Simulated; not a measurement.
# Si3B4: one candidate of a structure search, part 2 of 2

The task: take a trial cell of Si3B4 to zero force and stress.

DFT PBE, scalar-relativistic, plane waves, PAW.

## (4) Relaxation on the finer mesh

The end of the coarse run is made exact in the group found at a tolerance of 0.06 Å and reduced to its primitive cell.

The input, input.yaml:

```yaml
crystal:
  lattice:
    - [4.1456496311, 0.0, 0.0]
    - [0.0, 4.1456496311, 0.0]
    - [0.0, 0.0, 4.1456496311]
  atoms:
    - { symbol: Si, position: [0.0, 0.5, 0.5] }
    - { symbol: Si, position: [0.5, 0.0, 0.5] }
    - { symbol: Si, position: [0.5, 0.5, 0.0] }
    - { symbol: B, position: [0.5, 0.0, 0.0] }
    - { symbol: B, position: [0.0, 0.5, 0.0] }
    - { symbol: B, position: [0.0, 0.0, 0.5] }
    - { symbol: B, position: [0.0, 0.0, 0.0] }
basis:
  ecutwfc: 420
kpoints:
  mp_grid: { grid: [10, 10, 10] }
hamiltonian:
  xc: pbe
scf:
  occupations: { method: gaussian, width: 0.1 }
output:
  forces: true
  stress: true
  eigenvalues: true
  write_density: true
  write_potential: true
  elf: true
  volumetric_format: npy
relax:
  adjacent_minimum: "off"
  f_tol: 0.01
  max_steps: 80
  cell: { stress_tol: 0.05 }
```

Launch:

```sh
> dft run input.yaml --threads 1 --pin off --max-ram 2048MiB --backend cpu --events-out ev --progress --plain --runs-dir out
```

Standard output:

```text
Warning: RAYON_NUM_THREADS=1 ignored (pool sized by the plan → 1); use --threads N
Engine: dft, x86_64-unknown-linux-gnu
Pseudopotentials: kind: paw
Pseudopotential: Si, paw, valence charge 4, recommended cutoff 420 eV (normal), Si.paw
Pseudopotential: B, paw, valence charge 3, recommended cutoff 420 eV (normal), B.paw
Functional definition: PBE
  parameter kappa = 0.804
  parameter beta = 0.06672455060314922
  exchange = pbe_x(kappa = kappa, mu = beta*pi^2/3)
  correlation = pbe_c(beta = beta)
Crystal: 7 atoms, lattice volume = 71.249 Å³
Basis set: ecut = 420 eV, 1357 PW (Γ), exchange–correlation on 60×60×60 points (8 copies of the dense FFT grid, shifted against one another)
Bands: 19, of which v1, the nominal top of the filled ones, is band 12 counted from 1 (11 counted from 0)
Symmetry: 48 space group operations
Space group: Pm-3m (ITA 221), of the structure as read, at distance tolerance 4.1e-5 Å
k-points: 56 of 1000
Non-local potential: Si, projectors of the file, l = 0: 2, l = 1: 2, l = 2: 2
Non-local potential: B, projectors of the file, l = 0: 2, l = 1: 2, l = 2: 1
PAW form: soft (Blöchl's): semilocal exchange-correlation on the pseudo side does not see the compensation charge
PAW one-centre angular grid: Si, 110 points (default); XC on 64 Gauss nodes
PAW one-centre angular grid: B, 110 points (default); XC on 64 Gauss nodes
Initial density: superposition of atomic densities (neutral atoms: chi_scale 0, normalization atom), corrected by the library's trained network
Initial wavefunctions: pseudopotential atomic-orbital guess
Functional: x = pbe(κ = 0.804, μ = 0.2195149727645171), c = pbe(β = 0.06672455060314922)
SCF iter   1: F=—  HF=-2525.446159 eV  |F-HF|=—  |Δ(HF+E_count)|=         —  Δρ=4.73e-3  dr2=3.38e-2  ethr=1.77e-3  ⟨swp⟩=7.3  Hψ=6629  notcnv=0  defer=5
preconditioner: auto → Kerker (q_TF=auto, 2.276 Å⁻¹)  [metal: Δε(μ)=0.094 eV  Ē_g=9.093 eV  σ=0.100 eV  W_gap=0.44  n_scr=18 (ndim 8)  ℏωp=21.6 eV  f_vac=0.000  D(μ)=2.18/eV (n_scr^D=18)]
SCF iter   2: F=—  HF=-2525.441371 eV  |F-HF|=—  |Δ(HF+E_count)|=   4.79e-3  Δρ=2.13e-3  dr2=6.13e-3  ethr=1.41e-4  ⟨swp⟩=1.0  Hψ=1512  notcnv=0  defer=15
SCF iter   3: F=—  HF=-2525.440389 eV  |F-HF|=—  |Δ(HF+E_count)|=   9.82e-4  Δρ=4.89e-4  dr2=2.56e-4  ethr=2.56e-5  ⟨swp⟩=2.6  Hψ=1490  notcnv=0  defer=15
SCF iter   4: F=—  HF=-2525.440341 eV  |F-HF|=—  |Δ(HF+E_count)|=   4.81e-5  Δρ=9.22e-5  dr2=8.55e-6  ethr=1.07e-6  ⟨swp⟩=2.7  Hψ=1572  notcnv=0  defer=15
SCF iter   5: F=—  HF=-2525.440208 eV  |F-HF|=—  |Δ(HF+E_count)|=   1.33e-4  Δρ=2.18e-5  dr2=3.69e-7  ethr=3.56e-8  ⟨swp⟩=2.9  Hψ=1629  notcnv=0  defer=15
SCF iter   6: F=-2525.440208 eV  HF=-2525.440208 eV  |F-HF|=9.38e-9  |Δ(HF+E_count)|=   2.99e-8  Δρ=3.72e-6  dr2=1.69e-8  ethr=4.17e-10  ⟨swp⟩=11.9  Hψ=7200  notcnv=0
SCF 1 converged in 6 iterations: F = -2525.440208 eV  dr2 = 1.69e-8
relax step   1: F+E_penalty+E_count = -2525.44020754 eV  Δ(F+E_penalty+E_count) = +0.000e0 eV  max|allowed force component| = 1.362e-30 eV/Å  Δτ_max = 0.0000 Å  P = -0.370 GPa  Ω = 71.249 Å³  (6 SCF iters, dr2 threshold 1.00e-7 eV, accepted)
Crystal: 7 atoms, lattice volume = 71.151 Å³
Initial density: handed on by an earlier stage of this run
Initial wavefunctions: those handed on with the density
iter 1 solved again at ethr=1.93e-7 eV; its pass at ethr=3.10e-3 eV (dr2=4.63e-5 eV) is discarded
SCF iter   1: F=—  HF=-2525.440593 eV  |F-HF|=—  |Δ(HF+E_count)|=         —  Δρ=1.94e-4  dr2=4.58e-5  ethr=1.93e-7  ⟨swp⟩=1.0  Hψ=5620  notcnv=0
preconditioner: auto → Kerker (q_TF=auto, 2.276 Å⁻¹)  [metal: Δε(μ)=0.096 eV  Ē_g=9.093 eV  σ=0.100 eV  W_gap=0.46  n_scr=18 (ndim 8)  ℏωp=21.6 eV  f_vac=0.000  D(μ)=2.15/eV (n_scr^D=18)]
SCF iter   2: F=—  HF=-2525.440453 eV  |F-HF|=—  |Δ(HF+E_count)|=   1.40e-4  Δρ=8.62e-5  dr2=1.00e-5  ethr=1.91e-7  ⟨swp⟩=1.9  Hψ=1456  notcnv=0
SCF iter   3: F=-2525.440450 eV  HF=-2525.440450 eV  |F-HF|=8.55e-8  |Δ(HF+E_count)|=   3.04e-6  Δρ=1.25e-5  dr2=1.65e-7  ethr=1.43e-9  ⟨swp⟩=6.5  Hψ=6609  notcnv=0
SCF 2 converged in 3 iterations: F = -2525.440450 eV  dr2 = 1.65e-7
relax step   2: F+E_penalty+E_count = -2525.44045027 eV  Δ(F+E_penalty+E_count) = -2.427e-4 eV  max|allowed force component| = 5.776e-31 eV/Å  Δτ_max = 0.0000 Å  P = -0.146 GPa  Ω = 71.151 Å³  energy of the carried Pulay correction = +8.469e-5 eV  (3 SCF iters, dr2 threshold 3.43e-7 eV, accepted)
Crystal: 7 atoms, lattice volume = 71.087 Å³
iter 1 solved again at ethr=8.93e-8 eV; its pass at ethr=3.10e-3 eV (dr2=2.14e-5 eV) is discarded
SCF iter   1: F=—  HF=-2525.440669 eV  |F-HF|=—  |Δ(HF+E_count)|=         —  Δρ=1.30e-4  dr2=2.12e-5  ethr=8.93e-8  ⟨swp⟩=1.0  Hψ=5621  notcnv=0
preconditioner: auto → Kerker (q_TF=auto, 2.277 Å⁻¹)  [metal: Δε(μ)=0.096 eV  Ē_g=9.099 eV  σ=0.100 eV  W_gap=0.46  n_scr=18 (ndim 8)  ℏωp=21.6 eV  f_vac=0.000  D(μ)=2.15/eV (n_scr^D=18)]
SCF iter   2: F=—  HF=-2525.440535 eV  |F-HF|=—  |Δ(HF+E_count)|=   1.34e-4  Δρ=5.96e-5  dr2=4.91e-6  ethr=8.85e-8  ⟨swp⟩=1.8  Hψ=1405  notcnv=0
SCF iter   3: F=—  HF=-2525.440534 eV  |F-HF|=—  |Δ(HF+E_count)|=   1.45e-6  Δρ=9.95e-6  dr2=1.05e-7  ethr=2.05e-8  ⟨swp⟩=2.8  Hψ=1751  notcnv=0
SCF iter   4: F=-2525.440534 eV  HF=-2525.440534 eV  |F-HF|=1.96e-9  |Δ(HF+E_count)|=   2.23e-8  Δρ=2.17e-6  dr2=5.02e-9  ethr=2.22e-10  ⟨swp⟩=7.0  Hψ=5137  notcnv=0
SCF 3 converged in 4 iterations: F = -2525.440534 eV  dr2 = 5.02e-9
relax step   3: F+E_penalty+E_count = -2525.44053379 eV  Δ(F+E_penalty+E_count) = -8.352e-5 eV  max|allowed force component| = 4.343e-31 eV/Å  Δτ_max = 0.0000 Å  P = +0.001 GPa  Ω = 71.087 Å³  energy of the carried Pulay correction = +1.396e-4 eV  (4 SCF iters, dr2 threshold 5.32e-8 eV, accepted)
Initial wavefunctions: pseudopotential atomic-orbital guess (no wavefunctions were taken with the density)
iter 1 solved again at ethr=2.00e-7 eV; its pass at ethr=3.10e-3 eV (dr2=4.79e-5 eV) is discarded
SCF iter   1: F=—  HF=-2525.440533 eV  |F-HF|=—  |Δ(HF+E_count)|=         —  Δρ=5.49e-6  dr2=7.83e-9  ethr=2.00e-7  ⟨swp⟩=2.8  Hψ=9229  notcnv=0
eigensolver tolerance schedule: the retry pair's looser diagonalisation over-reported the residual by 6123.07 of it (diagonalisation noise at 0.65 of the residual, at the tolerance the schedule requests for it); recorded, not acted on — ethr = c·dr2/N_el stays at c = 1.0e-1
preconditioner: auto → Kerker (q_TF=auto, 2.277 Å⁻¹)  [metal: Δε(μ)=0.097 eV  Ē_g=9.098 eV  σ=0.100 eV  W_gap=0.46  n_scr=18 (ndim 8)  ℏωp=21.6 eV  f_vac=0.000  D(μ)=2.15/eV (n_scr^D=18)]
SCF iter   2: F=—  HF=-2525.440404 eV  |F-HF|=—  |Δ(HF+E_count)|=   1.29e-4  Δρ=2.66e-6  dr2=2.55e-9  ethr=3.26e-11  ⟨swp⟩=3.4  Hψ=2296  notcnv=0
SCF iter   3: F=—  HF=-2525.440404 eV  |F-HF|=—  |Δ(HF+E_count)|=   1.83e-9  Δρ=9.16e-7  dr2=6.02e-10  ethr=1.06e-11  ⟨swp⟩=2.0  Hψ=1718  notcnv=0
SCF iter   4: F=-2525.440404 eV  HF=-2525.440404 eV  |F-HF|=1.18e-11  |Δ(HF+E_count)|=  3.64e-11  Δρ=3.64e-7  dr2=4.24e-11  ethr=1.00e-12  ⟨swp⟩=4.6  Hψ=5325  notcnv=0
SCF 4 converged in 4 iterations: F = -2525.440404 eV  dr2 = 4.24e-11
relax step   4: F+E_penalty+E_count = -2525.44040416 eV  Δ(F+E_penalty+E_count) = +1.296e-4 eV  max|allowed force component| = 5.470e-31 eV/Å  Δτ_max = 0.0000 Å  P = -0.001 GPa  Ω = 71.087 Å³  stress off target by 1.20e-3 GPa  SCF on the basis re-selected at this cell (its energy is not comparable with the rows above)  (4 SCF iters)
basis re-selected at this cell: Δ(F+E_penalty+E_count) = +1.296e-4 eV, ΔP = -0.003 GPa vs the last step (what re-selecting the basis moved, of the pressure what is left beyond the Pulay correction that the steps carried, after the strain that the cell walked since its last selection, with what the two solves' SCF thresholds leave and, on support functions, any second-order correction that the steps lacked; it is no measure of the basis error at this ecutwfc). This SCF's stress stands 1.20e-3 GPa from its target on what of the cell is left free (relax.cell.stress_tol is 5.00e-2 GPa) and its largest allowed force component is 5.47e-31 eV/Å (relax.f_tol is 1.00e-2 eV/Å): within both
SCF converged after 4 iterations
Free energy (F): -2525.440404 eV
Harris-Foulkes:  -2525.440404 eV  (|F-HF|=1.18e-11)
Internal energy: -2525.429644 eV  (E = F + TS)
E sigma→0 (E₀):  -2525.435024 eV
Entropy (-TS):   -0.010760 eV (-1.537 meV/atom)
Fermi energy:    10.052311 eV
--- Per-component energies (eV) ---
  E_band       = 107.300331
  E_kinetic    = 313.351205
  E_local      = -69.244666  (includes V_loc(G=0)·N_el)
  E_nonlocal   = 124.212604
  E_hartree    = 25.295338
  E_xc         = -295.114163
  E_vxc        = -294.507032  (∫ρ·V_xc dr)
  E_paw        = -1851.570479  (= ΣΔE_a)
  E_vpaw       = -17.102424  (= ΣTr[D̂ρ^β])
  E_aug_tail   = 0.000010  (compensation charges beyond the density's cutoff)
  E_ewald      = -772.359494
  E_smearing   = -0.010760  (= −TS)
  E_closure    = -0.000000  (closes the sum)
  Σ components = -2525.440404   (vs F -2525.440404, Δ=0.00e0)
--- Forces (eV/Å), atoms counted from 1 ---
  atom   1  Si    -0.00000000     0.00000000    -0.00000000
  atom   2  Si    -0.00000000    -0.00000000     0.00000000
  atom   3  Si     0.00000000    -0.00000000     0.00000000
  atom   4  B     -0.00000000     0.00000000    -0.00000000
  atom   5  B      0.00000000    -0.00000000     0.00000000
  atom   6  B     -0.00000000     0.00000000    -0.00000000
  atom   7  B      0.00000000    -0.00000000     0.00000000
  max |Σ_I F_I| component: 8.05e-31 eV/Å
--- Stress (GPa, compression-positive) ---
       -0.001201      -0.000000      -0.000000
        0.000000      -0.001201       0.000000
       -0.000000       0.000000      -0.001201
  P = ⅓ Tr σ = -0.0012 GPa (-0.012 kbar)
--- Band table (eV; the first three rows and the last of 56) ---
  k-point 0: bands = ["-4.5896", "2.4928", "2.4928", "2.9124", "2.9124", "2.9124", "5.0684", "7.6790", "7.6790", "7.6790", "9.5995", "9.5995", "9.5995", "11.6962", "11.6962", "13.3082", "14.4632", "14.4632", "14.4632"]
  k-point 1: bands = ["-4.5125", "1.4478", "2.5614", "2.9858", "2.9858", "3.7122", "5.5129", "7.3250", "7.5455", "7.5455", "9.1806", "9.4547", "9.4547", "11.9301", "12.1603", "13.5389", "14.4118", "14.4118", "14.5438"]
  k-point 2: bands = ["-4.2816", "0.2463", "2.7665", "3.2038", "3.2038", "4.2519", "6.5571", "6.7624", "7.0924", "7.0924", "8.3661", "9.2932", "9.2932", "12.2610", "13.2532", "13.8800", "13.8800", "13.9385", "14.7839"]
  k-point 55: bands = ["0.7400", "0.7400", "0.7400", "0.8588", "0.8588", "0.8588", "1.3084", "4.1638", "11.5614", "11.5614", "11.5614", "13.4459", "13.4459", "14.2547", "14.2547", "14.2547", "15.5881", "15.5881", "15.5881"]
--- Relaxed structure (3 steps of the walk, 3 accepted, 1 SCFs on fresh bases) ---
  F+E_penalty+E_count = -2525.44040416 eV   max|allowed force component| = 5.470e-31 eV/Å   (the final SCF, on the basis selected at the relaxed cell)
  cell:  # Å, volume = 71.0870 Å³
    - [4.1425086153528, -1.0271626370065257e-33, 1.6049416203226965e-35]
    - [-1.0432120532097526e-33, 4.1425086153528, -1.6049416203226965e-35]
    - [3.209883240645393e-35, -1.6049416203226965e-35, 4.1425086153528]
  atoms:
    - { symbol: Si, position: [-3.1109363920755065e-37, 0.5, 0.5] }
    - { symbol: Si, position: [0.5, -1.0153750724156516e-37, 0.5] }
    - { symbol: Si, position: [0.5, 0.5, 3.024521492289635e-38] }
    - { symbol: B, position: [0.5, 4.968856737341643e-38, -1.5122607461471967e-38] }
    - { symbol: B, position: [-6.913191982424909e-38, 0.5, -1.570249267179165e-50] }
    - { symbol: B, position: [-6.913191982423172e-38, 1.9443352450007105e-38, 0.5] }
    - { symbol: B, position: [6.567532383275841e-37, 7.993378229610651e-38, -6.049042984605993e-38] }
```

It took 18 s on 1 thread of Intel Xeon Platinum 8375C at 2.90GHz (Ice Lake), shared host; peak memory 0.42 GiB.

Step by step:

```csv
step,energy from step 1 (eV/cell),largest force component (eV/Å),pressure (GPa),volume (Å³)
1,0.0000,0.0000,-0.37,71.25
2,-0.0002,0.0000,-0.15,71.15
3,-0.0003,0.0000,0.00,71.09
4,-0.0002,0.0000,0.00,71.09
```

Step 1 is the start. Step 4 repeats the geometry before it on a plane-wave basis chosen anew for that cell, so its energy need not be comparable with the rows above.

|  | before | after | change |
| --- | --- | --- | --- |
| a (Å) | 4.146 | 4.143 | -0.1 % |
| b (Å) | 4.146 | 4.143 | -0.1 % |
| c (Å) | 4.146 | 4.143 | -0.1 % |
| volume (Å³/atom) | 10.18 | 10.16 | -0.2 % |
| shortest distance (Å) | 2.073 | 2.071 | -0.1 % |
| space group (0.01 Å) | Pm-3m | Pm-3m | same |

The run keeps the 48 symmetry operations of the start, so it could not have lowered the symmetry.

Density in a lattice plane of the grid's cell (edges 4.14 and 4.14 Å, at 0.000 of the third edge), which holds Si and B.

Ten even steps from ' ' (0.07 e/Å³) to '@' (0.73 e/Å³):
```
==**####**++++++##%%%%******%%%%##++++++**####**
##%%##**++======**##%%@@@@@@%%##**======++**##%%
####**++==------==**%%@@@@@@%%**==------==++**##
****++==--::::--==++**%%%%%%**++==--::::--==++**
**++====--::::----++**######**++----::::--====++
****++==--------==++**********++==--------==++**
######**++========++++++++++++++========++**####
##%%%%%%##**++++++==----::----==++++++**##%%%%%%
++**%%@@%%####****==::..  ..::==****####%%@@%%**
--++%%@@@@%%####**==..      ..==**####%%@@@@%%++
++**%%@@%%####****==::..  ..::==****####%%@@%%**
##%%%%%%##**++++++==----::----==++++++**##%%%%%%
######**++========++++++++++++++========++**####
****++==--------==++**********++==--------==++**
**++====--::::----++**######**++----::::--====++
****++==--::::--==++**%%%%%%**++==--::::--==++**
####**++==------==**%%@@@@@@%%**==------==++**##
##%%##**++======**##%%@@@@@@%%##**======++**##%%
==**####**++++++##%%%%******%%%%##++++++**####**
::==##%%##******##%%##==--==##%%##******##%%##==
```
Columns run along the first of these edges and rows up along the second, over one cell in 24 and 20 even steps from the bottom left corner. Atoms in the plane (fractional): Si at (0.50, 0.50), B at (0.50, 1.00), B at (1.00, 0.50), B at (0.00, 1.00).

ELF in the same plane.

Ten even steps from '0' (0.01) to '9' (0.85):
```
003688887520002578888630
345777777654345677777754
777765556788888765556777
988653345789998754335688
987643335789998753334678
887654445789998754445678
666666666666766666666666
235688887544444578888653
003689997533433579998630
002689998534543589998620
003689997533433579998630
235688887544444578888653
666666666666766666666666
887654445789998754445678
987643335789998753334678
988653345789998754335688
777765556788888765556777
345777777654345677777754
003688887520002578888630
002589987410001478998520
```
Columns run along the first of these edges and rows up along the second, over one cell in 24 and 20 even steps from the bottom left corner. Atoms in the plane (fractional): Si at (0.50, 0.50), B at (0.50, 1.00), B at (1.00, 0.50), B at (0.00, 1.00).

Both are smooth fields of the valence electrons: close to the nuclei they are not physical.

Maxima of ELF outside the ion cores: 0.85 on the B–Si line, 1.0 Å from B; 0.79 on the B–B line, 0.8 Å from B; 0.58 beside Si, off the lines to its neighbours, 1.0 Å from Si.

## (5) Summary of results

The summary covers parts 1 to 2. Changes of volume or cell count from the first structure of part 1.

| quantity | value |
| --- | --- |
| symmetry at the end (tolerance 0.05 Å) | space group Pm-3m (No. 221) |
| conventional cell | a = 4.143 Å, b = 4.143 Å, c = 4.143 Å, α = 90.00°, β = 90.00°, γ = 90.00° |
| volume | 10.16 Å³/atom |
| energy over the elements | +0.81 eV/atom |
| gap on the mesh | none (metal) |

The space group Pm-3m (No. 221) is kept, and the volume per atom grows by 9.4 % from the first guess. With a positive formation energy it can't be a ground state. No finished test with a distortion of lower symmetry is shown, so the end may be a saddle point.
